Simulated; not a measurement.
A first try at a relaxed scan of one distance of C2H4Sn, SMILES [CH]1=[CH][SnH2]1, using the program, Python API.

`c2h4sn.xyz`
```text
7

C    -0.73300   -0.65850   -0.16780
C     0.10090   -0.13680   -1.20280
Sn    0.60840    0.58640    0.59420
H    -1.57640   -1.20990    0.04470
H     0.35070   -0.14560   -2.27610
H    -0.25150    1.95440    1.26700
H     1.56220   -0.45790    1.69520
```

The script, `relaxed_scan_c2h4sn.py`:
```python
import dft as az
import numpy as np

c2h4sn = az.Crystal.molecule_from_extxyz('c2h4sn.xyz')

setup = (
    c2h4sn.calculation()
    .basis(gaussian='def2-SVP')
    .functional('pbe')
)
symbols = [site.symbol for site in c2h4sn.cartesian_sites]
pairs = [(0, 1), (0, 2), (0, 3), (1, 2), (1, 4), (2, 5)]
print('held (A)   E (eV)        ', '  '.join(f'{symbols[i]}{i}-{symbols[j]}{j}' for i, j in pairs))
for length in [1.31, 1.43, 1.54, 1.71, 1.93]:
    report = setup.relax(constraints=[az.DistanceConstraint((0, 1), at=length)], force_tolerance=0.02, max_steps=60).run(threads=1).report()
    xyz = np.array(report['positions_ang'])
    print(f'{length:6.2f} {report["free_energy_ev"]:14.5f}  ', '  '.join(f'{np.linalg.norm(xyz[i] - xyz[j]):.3f}' for i, j in pairs))
```

```console
$ python relaxed_scan_c2h4sn.py
held (A)   E (eV)         C0-C1  C0-Sn2  C0-H3  C1-Sn2  C1-H4  Sn2-H5
DeckWarning: relax.constraints: the input's atoms, or those drawn, lie off the distances that are held; a relaxation that starts there is brought onto them ahead of its first SCF, by positions alone, an atom by 5.89e-2 Å at the most. With the symmetry detection on, the symmetry is detected on the input's atoms as so brought (as typed, where only the drawn atoms reach the distances), and notices that speak of the structure as typed mean those atoms
Traceback (most recent call last):
  File "relaxed_scan_c2h4sn.py", line 15, in <module>
    report = setup.relax(constraints=[az.DistanceConstraint((0, 1), at=length)], force_tolerance=0.02, max_steps=60).run(threads=1).report()
TypeError: 'dict' object is not callable
```
(Warnings from the package without file and line.)

Why does it end like this?

The fault: report is a dict, not a method. The change:

```diff
--- before
+++ after
@@ -14,3 +14,3 @@
 for length in [1.31, 1.43, 1.54, 1.71, 1.93]:
-    report = setup.relax(constraints=[az.DistanceConstraint((0, 1), at=length)], force_tolerance=0.02, max_steps=60).run(threads=1).report()
+    report = setup.relax(constraints=[az.DistanceConstraint((0, 1), at=length)], force_tolerance=0.02, max_steps=60).run(threads=1).report
     xyz = np.array(report['positions_ang'])
```

With that change:

```console
$ python relaxed_scan_c2h4sn.py
held (A)   E (eV)         C0-C1  C0-Sn2  C0-H3  C1-Sn2  C1-H4  Sn2-H5
DeckWarning: relax.constraints: the input's atoms, or those drawn, lie off the distances that are held; a relaxation that starts there is brought onto them ahead of its first SCF, by positions alone, [...]
  1.31    -7962.51376   1.310  2.143  1.105  2.142  1.105  1.714
  1.43    -7962.34657   1.430  2.137  1.104  2.137  1.104  1.722
  1.54    -7961.78744   1.540  2.134  1.104  2.134  1.104  1.728
  1.71    -7960.64054   1.710  2.129  1.103  2.129  1.103  1.735
  1.93    -7959.15910   1.930  2.120  1.102  2.120  1.102  1.741
```
(Warnings from the package without file and line, shortened, repeats left out.)

Total energies depend on the basis set; only differences at equal settings carry meaning. The energies are electronic: no zero-point or thermal terms, and the basis set is short of its limit. def2 sets replace the cores of elements past krypton by effective core potentials. Wall time of the script: 57 s on 1 thread of Arm Neoverse V2, on a shared host, peak memory 0.2 GiB.
